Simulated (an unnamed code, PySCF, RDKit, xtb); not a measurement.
# Solving BeZnSiH2, step by step, part 2 of 2

Task: start from the formula BeZnSiH2, draw up candidate structures, narrow them down in stages, and characterise the one that lies lowest at 298.15 K.

xtb, the unnamed code and PySCF; isolated molecules.

### Step 11. c960b at CCSD(T)/def2-TZVPP

File input.yaml:

```yaml
crystal:
  periodic: [false, false, false]
  atoms:
    - {symbol: Be, position_ang: [-0.598774, 0.024755, -0.999920]}
    - {symbol: Si, position_ang: [0.390025, 1.501148, -2.177884]}
    - {symbol: Zn, position_ang: [2.723149, 1.848148, -2.804210]}
    - {symbol: H, position_ang: [-0.428996, 2.593417, -2.791729]}
    - {symbol: H, position_ang: [-1.122140, -0.948165, -0.244867]}
basis:
  gaussian: {orbitals: def2-TZVPP}
magnetization: {spin_polarized: true, initial_magnetization: 2}
correlation: {method: ccsd_t, frozen_orbitals: {Si: 5, H: 0, Zn: 5, Be: 0}}
scf: {omitted_lower_state_checks: [cluster_reference]}
```

The run is started by

```
$ dft run input.yaml --threads 2 --pin off --max-ram 4350MiB --events-out events.jsonl --progress --plain --runs-dir runs
```

Standard output, cut to the lines that bear on the results:

```text
Warning: RAYON_NUM_THREADS=2 ignored (pool sized by the plan → 2); use --threads N
Functional definition: HF
  name "HF"
[...]
1005 factors; integrals over basis functions are off by at most 6.2e-4 eV
[...]
mean field -56667.34476689 eV, -2082.4865096773 hartree, gradient 2.4e-6 eV, S^2 2.036987; 0 other end points of the search recorded, 0 dependent functions left out
10 core orbitals not correlated, not the lowest: weight in the atoms' cores, before any rotation towards them, 1.000 or more for the frozen orbitals, at most 0.000 for the correlated occupied ones
reference -56667.34476689 eV, -2082.4865096773 hartree; 16, 14 occupied and 127, 129 virtual orbitals, 1005 factors
second order -26.72782984 eV of doubles, -0.00000000 eV of singles
cycle   1  -24.17720792 eV  change     2.6e0 eV  update   1.5e-1
[...]
cycle  15  -25.49098329 eV  change   -3.6e-5 eV  update   5.8e-6
perturbative correction -0.64968913 eV, -0.0238756352 hartree
Total energy: -56693.48543931 eV, -2083.4471616701 hartree
Checks for a lower state left out: cluster_reference
```

It took 2.8 min on 2 threads of Arm Neoverse V2, shared host; peak memory 2.9 GiB.

For c305 the log finds that unrestricted Hartree-Fock orbitals lie lower, a sign to watch the closed-shell reference there.

### Step 12. Putting it together

Energies in kcal/mol from c305; G adds the thermal terms to the CCSD(T)/def2-TZVPP energy.

| label | SMILES | spin | r2SCAN-D4/def2-TZVP | HF/def2-TZVPP | MP2/def2-TZVPP | CCSD(T)/def2-TZVPP | G | share at equilibrium | T1 |
| --- | --- | --- | --- | --- | --- | --- | --- | --- | --- |
| c305 | [BeH][SiH][Zn] ‡ | singlet | 0.0 | 0.0 | 0.0 | 0.0 | 0.0 | 100.0 % | 0.015 |
| c960b | [BeH][SiH][Zn] ‡ | triplet | 6.5 | -18.0 | 13.0 | 10.9 | 10.4 | < 0.1 % | 0.019 |
| c059b | [BeH][Si][ZnH] | triplet | 9.4 | -13.4 | 13.3 | 12.8 | 15.2 | < 0.1 % | 0.016 |

‡ marks the bonded skeleton alone, with all bonds drawn single: no Lewis structure was assigned that passes a check against the bond lengths.

Lowest found: c305, `[BeH][SiH][Zn]` ‡, a singlet of point group C1. Bond lengths: Be1–Si2 2.202 Å, Si2–Zn3 2.293 Å, Si2–H4 1.550 Å, Be1–H5 1.347 Å. Angles: Be1–Si2–Zn3 73.5°, Be1–Si2–H4 82.0°, Zn3–Si2–H4 76.9°, Si2–Be1–H5 172.6°.

```xyz
5

Be   -1.0207    0.1887    0.4725
Si    1.0815   -0.4286    0.6907
Zn    1.0705    1.3458   -0.7617
H     0.8024   -1.0976   -0.6794
H    -2.3454    0.4342    0.4452
```

‡ marks the bonded skeleton alone, with all bonds drawn single: no Lewis structure was assigned that passes a check against the bond lengths.

### Step 13. Density, orbitals and dipole (PBE0/def2-TZVPD)

File input.yaml:

```yaml
crystal:
  periodic: [false, false, false]
  atoms:
    - {symbol: Be, position_ang: [-1.020734, 0.188685, 0.472508]}
    - {symbol: Si, position_ang: [1.081507, -0.428649, 0.690679]}
    - {symbol: Zn, position_ang: [1.070467, 1.345841, -0.761731]}
    - {symbol: H, position_ang: [0.802428, -1.097551, -0.679440]}
    - {symbol: H, position_ang: [-2.345379, 0.434235, 0.445184]}
basis:
  gaussian:
    orbitals: def2-TZVPD
hamiltonian:
  xc: pbe0
output: {forces: true, orbitals: {seedname: orbitals}}
```

The run is started by

```
$ dft run input.yaml --threads 2 --pin off --max-ram 4350MiB --events-out events.jsonl --progress --plain --runs-dir runs
```

Standard output, cut to the lines that bear on the results:

```text
Warning: RAYON_NUM_THREADS=2 ignored (pool sized by the plan → 2); use --threads N
Functional definition: PBE0
  name "PBE0"
[...]
1092 factors; their error is unknown
[...]
mean field -56718.71657354 eV, -2084.3743887507 hartree, gradient 1.6e-5 eV, S^2 0.000000; 0 other end points of the search recorded, 0 dependent functions left out
[...]
reference -56718.71660848 eV, -2084.3743900346 hartree; 25, 25 occupied and 109, 109 virtual orbitals, 1092 factors
Total energy: -56718.71660848 eV, -2084.3743900346 hartree
Atom 0 at    -1.020734     0.188685     0.472508 Å, force    -0.024203    -0.057734     0.061661 eV/Å
Atom 1 at     1.081507    -0.428649     0.690679 Å, force    -0.044533    -0.165006     0.139758 eV/Å
Atom 2 at     1.070467     1.345841    -0.761731 Å, force     0.058216     0.236444    -0.186478 eV/Å
Atom 3 at     0.802428    -1.097551    -0.679440 Å, force     0.007051    -0.025123    -0.004263 eV/Å
Atom 4 at    -2.345379     0.434235     0.445184 Å, force     0.003468     0.011419    -0.010678 eV/Å
Dipole moment:     0.166894     0.417208    -0.345008 e Å
```

It took 2.6 s on 2 threads of Arm Neoverse V2, shared host.

### Step 14. Frequencies after a tight-binding relaxation (GFN2-xTB)

File start.xyz:

```xyz
5
c305
Be    -1.020734     0.188685     0.472508
Si     1.081507    -0.428649     0.690679
Zn     1.070467     1.345841    -0.761731
H      0.802428    -1.097551    -0.679440
H     -2.345379     0.434235     0.445184
```

The run is started by

```
$ xtb start.xyz --gfn 2 --ohess tight
```

Standard output, cut to the lines that bear on the results:

```text
* xtb version 6.7.1
[...]
          :  # basis functions                  20          :
[...]
          :  # electrons                        10          :
[...]
          :  Hamiltonian                  GFN2-xTB          :
[...]
          :  net charge                          0          :
          :  unpaired electrons                  0          :
[...]
   *** convergence criteria satisfied after 25 iterations ***
[...]
   *** GEOMETRY OPTIMIZATION CONVERGED AFTER 18 ITERATIONS ***
[...]
   *** convergence criteria satisfied after 3 iterations ***
[...]
         ::                     SUMMARY                     ::
         :::::::::::::::::::::::::::::::::::::::::::::::::::::
         :: total energy              -3.906386901545 Eh    ::
         :: gradient norm              0.000129554369 Eh/a0 ::
         :: HOMO-LUMO gap              1.894698193303 eV    ::
         ::.................................................::
         :: SCC energy                -3.932230724979 Eh    ::
         :: -> isotropic ES           -0.031447071126 Eh    ::
         :: -> anisotropic ES          0.001798615814 Eh    ::
         :: -> anisotropic XC         -0.011801035005 Eh    ::
         :: -> dispersion             -0.003554502797 Eh    ::
         :: repulsion energy           0.025843823434 Eh    ::
         :: add. restraining           0.000000000000 Eh    ::
         :: total charge              -0.000000000000 e     ::
         :::::::::::::::::::::::::::::::::::::::::::::::::::::
[...]
         5        2.0000           -0.2722916              -7.4094 (HOMO)
         6                         -0.2026623              -5.5147 (LUMO)
[...]
     #   Z          covCN         q      C6AA      α(0)
     1   4          2.658     0.442    14.242     8.712
     2  14          2.721     0.039   196.786    30.808
     3  30          1.759     0.054   124.891    21.830
     4   1          0.906    -0.181     9.475     4.816
     5   1          0.882    -0.354    34.729     9.225
[...]
          | TOTAL ENERGY               -3.906386901321 Eh   |
          | TOTAL ENTHALPY             -3.885521831484 Eh   |
          | TOTAL FREE ENERGY          -3.920199007580 Eh   |
          | GRADIENT NORM               0.000129487624 Eh/α |
[...]
```

### Step 15. Electronic excitations (TD-B3LYP/def2-SVPD)

An in-house driver calls PySCF's response routines at TD-B3LYP/def2-SVPD; it has no typed input.

Standard output:

```text
coarse grid: 23880 points
cycle   1  E = -2084.4286048065  dE = -2.524e-01  |g| = 4.757e-01  |ddm| = 2.619e+00
cycle   2  E = -2084.2609771321  dE =  1.676e-01  |g| = 8.698e-01  |ddm| = 1.981e+00
cycle   3  E = -2084.4802768616  dE = -2.193e-01  |g| = 1.059e-01  |ddm| = 1.428e+00
cycle   4  E = -2084.4851495260  dE = -4.873e-03  |g| = 4.993e-02  |ddm| = 3.124e-01
cycle   5  E = -2084.4864342914  dE = -1.285e-03  |g| = 6.436e-03  |ddm| = 9.834e-02
cycle   6  E = -2084.4864456481  dE = -1.136e-05  |g| = 1.623e-03  |ddm| = 1.190e-02
cycle   7  E = -2084.4864465403  dE = -8.922e-07  |g| = 2.530e-04  |ddm| = 3.460e-03
final grid: 46736 points
cycle   8  E = -2084.4864290555  dE = -6.161e-08  |g| = 4.086e-04  |ddm| = 1.543e-03
cycle   9  E = -2084.4864288081  dE =  2.473e-07  |g| = 8.687e-04  |ddm| = 2.468e-03
cycle  10  E = -2084.4864291326  dE = -3.245e-07  |g| = 5.005e-05  |ddm| = 1.605e-03
cycle  11  E = -2084.4864291334  dE = -7.585e-10  |g| = 1.217e-05  |ddm| = 8.443e-05
converged SCF energy = -2084.4864291334

Static polarisability (au): isotropic 93.804, principal 69.085 93.285 119.043

Singlet excitations
state   eV       nm        f      main configurations
  1   1.9349    640.8   0.00594   H->L 1.00
  2   3.3060    375.0   0.00939   H->L+1 0.58, H-1->L 0.39
  3   3.7455    331.0   0.02877   H-2->L 0.48, H->L+1 0.25, H-1->L 0.19
  4   3.9450    314.3   0.00046   H->L+2 0.90
  5   4.5454    272.8   0.07928   H->L+3 0.71, H-2->L 0.12
  6   4.6732    265.3   0.28316   H->L+3 0.25, H-2->L 0.25, H-1->L 0.21
  7   4.8264    256.9   0.04341   H-1->L+1 0.69, H-2->L+1 0.16
  8   4.8843    253.8   0.05130   H-3->L 0.83

Triplet excitations (Tamm-Dancoff, eV): 1.4604 2.4338 2.8454
```

The roots found:

| excited state | energy (eV) | strength |
| --- | --- | --- |
| 1 | 1.935 | 0.0059 |
| 2 | 3.306 | 0.0094 |
| 3 | 3.745 | 0.0288 |
| 4 | 3.945 | 0.0005 |
| 5 | 4.545 | 0.0793 |
| 6 | 4.673 | 0.2832 |
| 7 | 4.826 | 0.0434 |
| 8 | 4.884 | 0.0513 |

### Step 16. NMR shieldings (GIAO PBE0/pcSseg-1)

An in-house driver calls PySCF's response routines at GIAO PBE0/pcSseg-1; it has no typed input.

Standard output:

```text
coarse grid: 23880 points
cycle   1  E = -2084.0597319774  dE = -2.614e-01  |g| = 9.197e-01  |ddm| = 2.287e+00
cycle   2  E = -2083.8069878309  dE =  2.527e-01  |g| = 1.739e+00  |ddm| = 2.002e+00
cycle   3  E = -2084.1477281002  dE = -3.407e-01  |g| = 7.209e-02  |ddm| = 1.494e+00
cycle   4  E = -2084.1475471960  dE =  1.809e-04  |g| = 7.208e-02  |ddm| = 3.876e-01
cycle   5  E = -2084.1499172476  dE = -2.370e-03  |g| = 1.033e-02  |ddm| = 2.020e-01
cycle   6  E = -2084.1499500911  dE = -3.284e-05  |g| = 2.295e-03  |ddm| = 1.608e-02
cycle   7  E = -2084.1499513962  dE = -1.305e-06  |g| = 6.121e-04  |ddm| = 5.997e-03
final grid: 46736 points
cycle   8  E = -2084.1499235724  dE = -6.962e-08  |g| = 9.383e-04  |ddm| = 1.922e-03
cycle   9  E = -2084.1499234072  dE =  1.652e-07  |g| = 1.735e-03  |ddm| = 2.340e-03
cycle  10  E = -2084.1499236723  dE = -2.650e-07  |g| = 1.459e-04  |ddm| = 1.248e-03
cycle  11  E = -2084.1499236779  dE = -5.675e-09  |g| = 1.770e-05  |ddm| = 2.514e-04
cycle  12  E = -2084.1499236780  dE = -1.169e-10  |g| = 6.787e-06  |ddm| = 4.089e-05
converged SCF energy = -2084.1499236780

GIAO shielding tensors (ppm)
atom      isotropic    diamagn.    paramagn.     s11        s22        s33       span
  0 Be      61.287     152.070     -90.783      8.171     24.567    151.124    142.953
  1 Si     467.651     876.780    -409.129    231.153    509.741    662.059    430.906
  2 Zn    2516.726    2522.779      -6.054   2403.860   2462.743   2683.574    279.714
  3 H       28.909      26.401       2.508     23.682     26.110     36.935     13.254
  4 H       27.441      29.168      -1.727     23.763     24.926     33.635      9.871
```

Isotropic shieldings (absolute, not shifts):

| atoms | shielding (ppm) |
| --- | --- |
| Be1 | 61.3 |
| Si2 | 467.7 |
| Zn3 | 2516.7 |
| H4 | 28.91 |
| H5 | 27.44 |

### Step 17. The cation at the same geometry (PBE0/def2-TZVPD)

input.yaml, as its differences from that of step 13:

```diff
@@ -11,4 +11,7 @@
     orbitals: def2-TZVPD
+total_charge: 1
+magnetization:
+  spin_polarized: true
+  initial_magnetization: 1
 hamiltonian:
-  xc: pbe0
-output: {forces: true, orbitals: {seedname: orbitals}}
+  xc: {name: PBE0}
```

The run is started by

```
$ dft run input.yaml --threads 2 --pin off --max-ram 4350MiB --events-out events.jsonl --progress --plain --runs-dir runs
```

Standard output:

```text
Warning: RAYON_NUM_THREADS=2 ignored (pool sized by the plan → 2); use --threads N
Functional definition: PBE0
  name "PBE0"
  parameter a = 0.25
  parameter kappa = 0.804
  parameter beta = 0.06672455060314922
  exchange = (1 - a)*pbe_x(kappa = kappa, mu = beta*pi^2/3) + a*exact_x
  correlation = pbe_c(beta = beta)
1092 factors; their error is unknown
mean field evaluation 1: about -56706.3013 eV, gradient 3.0e1 eV
mean field evaluation 2: about -56699.1038 eV, gradient 5.7e1 eV
mean field evaluation 4: about -56710.5799 eV, gradient 2.4e0 eV
mean field evaluation 8: about -56710.7080 eV, gradient 1.2e-1 eV
mean field evaluation 16: about -56710.7083 eV, gradient 1.0e-3 eV
mean field -56710.70831470 eV, -2084.0800906665 hartree, gradient 6.9e-6 eV, S^2 0.762945; 2 other end points of the search recorded, 0 dependent functions left out
reference -56710.70834667 eV, -2084.0800918415 hartree; 25, 24 occupied and 109, 110 virtual orbitals, 1092 factors
Total energy: -56710.70834667 eV, -2084.0800918415 hartree
```

Wall time 5.4 s (2 threads of Arm Neoverse V2, shared host).

Difference from the parent: 8.01 eV.

### Step 18. The anion at the same geometry (PBE0/def2-TZVPD)

input.yaml, as its differences from that of step 17:

```diff
@@ -11,3 +11,3 @@
     orbitals: def2-TZVPD
-total_charge: 1
+total_charge: -1
 magnetization:
@@ -17 +17,3 @@
   xc: {name: PBE0}
+scf:
+  lower_state_search: "off"
```

The run is started by

```
$ dft run input.yaml --threads 2 --pin off --max-ram 4350MiB --events-out events.jsonl --progress --plain --runs-dir runs
```

Standard output, cut to the lines that bear on the results:

```text
Warning: RAYON_NUM_THREADS=2 ignored (pool sized by the plan → 2); use --threads N
Functional definition: PBE0
  name "PBE0"
[...]
1092 factors; their error is unknown
[...]
mean field -56720.12505080 eV, -2084.4261493353 hartree, gradient 5.6e-6 eV, S^2 0.758504; 0 other end points of the search recorded, 0 dependent functions left out
reference -56720.12508997 eV, -2084.4261507749 hartree; 26, 25 occupied and 108, 109 virtual orbitals, 1092 factors
Total energy: -56720.12508997 eV, -2084.4261507749 hartree
Checks for a lower state left out: stability, starts, cluster_reference, orbital_swaps, neighbouring_geometries, increment
```

Wall time 2.7 s (2 threads of Arm Neoverse V2, shared host).

Parent less the species with the added electron: 1.41 eV.

### Step 19. The triplet at the same geometry (PBE0/def2-TZVPD)

input.yaml, as its differences from that of step 18:

```diff
@@ -11,9 +11,6 @@
     orbitals: def2-TZVPD
-total_charge: -1
 magnetization:
   spin_polarized: true
-  initial_magnetization: 1
+  initial_magnetization: 2
 hamiltonian:
   xc: {name: PBE0}
-scf:
-  lower_state_search: "off"
```

The run is started by

```
$ dft run input.yaml --threads 2 --pin off --max-ram 4350MiB --events-out events.jsonl --progress --plain --runs-dir runs
```

Standard output:

```text
Warning: RAYON_NUM_THREADS=2 ignored (pool sized by the plan → 2); use --threads N
Functional definition: PBE0
  name "PBE0"
  parameter a = 0.25
  parameter kappa = 0.804
  parameter beta = 0.06672455060314922
  exchange = (1 - a)*pbe_x(kappa = kappa, mu = beta*pi^2/3) + a*exact_x
  correlation = pbe_c(beta = beta)
1092 factors; their error is unknown
mean field evaluation 1: about -56715.3090 eV, gradient 2.3e1 eV
mean field evaluation 2: about -56713.4307 eV, gradient 4.4e1 eV
mean field evaluation 4: about -56717.1282 eV, gradient 1.2e0 eV
mean field evaluation 8: about -56717.1432 eV, gradient 6.7e-2 eV
mean field evaluation 16: about -56717.2444 eV, gradient 3.1e-3 eV
mean field evaluation 32: about -56717.1081 eV, gradient 9.7e-1 eV
mean field -56717.24435161 eV, -2084.3202855926 hartree, gradient 1.6e-5 eV, S^2 2.018157; 2 other end points of the search recorded, 0 dependent functions left out
reference -56717.24438906 eV, -2084.3202869688 hartree; 26, 24 occupied and 108, 110 virtual orbitals, 1092 factors
Total energy: -56717.24438906 eV, -2084.3202869688 hartree
```

Wall time 6.6 s (2 threads of Arm Neoverse V2, shared host).

It lies 1.47 eV above the singlet.

### Step 20. Stability of the closed-shell solution (PBE0/def2-SVP)

File calc.py:

```python
from pyscf import gto, dft

mol = gto.Mole()
mol.atom = '''
Be  -1.020734   0.188685   0.472508
Si   1.081507  -0.428649   0.690679
Zn   1.070467   1.345841  -0.761731
H    0.802428  -1.097551  -0.679440
H   -2.345379   0.434235   0.445184
'''
mol.spin = 0
mol.basis = 'def2-svp'
mol.verbose = 3
mol.max_memory = 3100
mol.charge = 0
mol.build()

mf = dft.RKS(mol, xc='pbe0')
mf = mf.density_fit(auxbasis='def2-universal-jkfit')
mf.grids.level = 3
mf.max_cycle = 100
mf.kernel()
if not mf.converged:
    mf = mf.newton().run(mf.mo_coeff, mf.mo_occ)

e_tot = mf.e_tot
print('E(%s) = %.9f' % ('PBE0', e_tot))
mo_i, mo_e, stable_i, stable_e = mf.stability(internal=True, external=True, return_status=True)
print('stable: internal', stable_i, 'external', stable_e)
```

The run is started by

```
$ OMP_NUM_THREADS=2 python calc.py
```

Standard output:

```text
converged SCF energy = -2083.99987543698
E(PBE0) = -2083.999875437
<class 'pyscf.df.df_jk.DFRKS'> wavefunction is stable in the internal stability analysis
<class 'pyscf.df.df_jk.DFRKS'> wavefunction is stable in the real -> complex stability analysis
<class 'pyscf.df.df_jk.DFRKS'> wavefunction is stable in the RHF/RKS -> UHF/UKS stability analysis
stable: internal True external True
```

### Step 21. Results

This closing draws on all 2 parts.

| quantity | value |
| --- | --- |
| lowest structure found | [BeH][SiH][Zn] ‡, singlet, C1 |
| next finalist | [BeH][SiH][Zn] ‡, triplet, 10.4 kcal/mol higher in G |
| share at equilibrium, among the finalists | 100.0 % |
| funnel | 28 starts, 10 minima at GFN2-xTB, 7 screening runs, 1 rescued, 5 relaxed, 3 ranked |
| harmonic wavenumbers, lowest and highest (r2SCAN-D4/def2-TZVP) | 154 and 2062 cm⁻¹ |
| rotational constants, same geometry | 0.3803, 0.1401, 0.1052 cm⁻¹ |
| dipole moment (PBE0/def2-TZVPD) | 2.72 D |
| HOMO energy (PBE0/def2-TZVPD) | -6.19 eV |
| LUMO energy (PBE0/def2-TZVPD) | -2.98 eV |
| HOMO–LUMO gap (PBE0/def2-TZVPD) | 3.20 eV |
| lowest excitation (TD-B3LYP/def2-SVPD) | 1.93 eV (f = 0.006) |
| strongest of the states computed, same level | 4.67 eV (f = 0.283) |
| lowest triplet excitation, same level, Tamm-Dancoff | 1.46 eV |
| vertical ionisation energy | 8.01 eV |
| vertical electron affinity | 1.41 eV |
| vertical triplet less singlet | +1.47 eV |

In words: The lowest structure found is `[BeH][SiH][Zn]` ‡. Among the finalists first place is clear (10.4 kcal/mol); structures outside the list aren't covered. r2SCAN-D4/def2-TZVP and MP2/def2-TZVPP already put its bonding pattern lowest among the structures in one piece; HF/def2-TZVPP favours the triplet [BeH][SiH][Zn] ‡. The search is not exhaustive (a finite list of starts, one conformer a finalist), so a lower isomer can't be ruled out.

‡ marks the bonded skeleton alone, with all bonds drawn single: no Lewis structure was assigned that passes a check against the bond lengths.
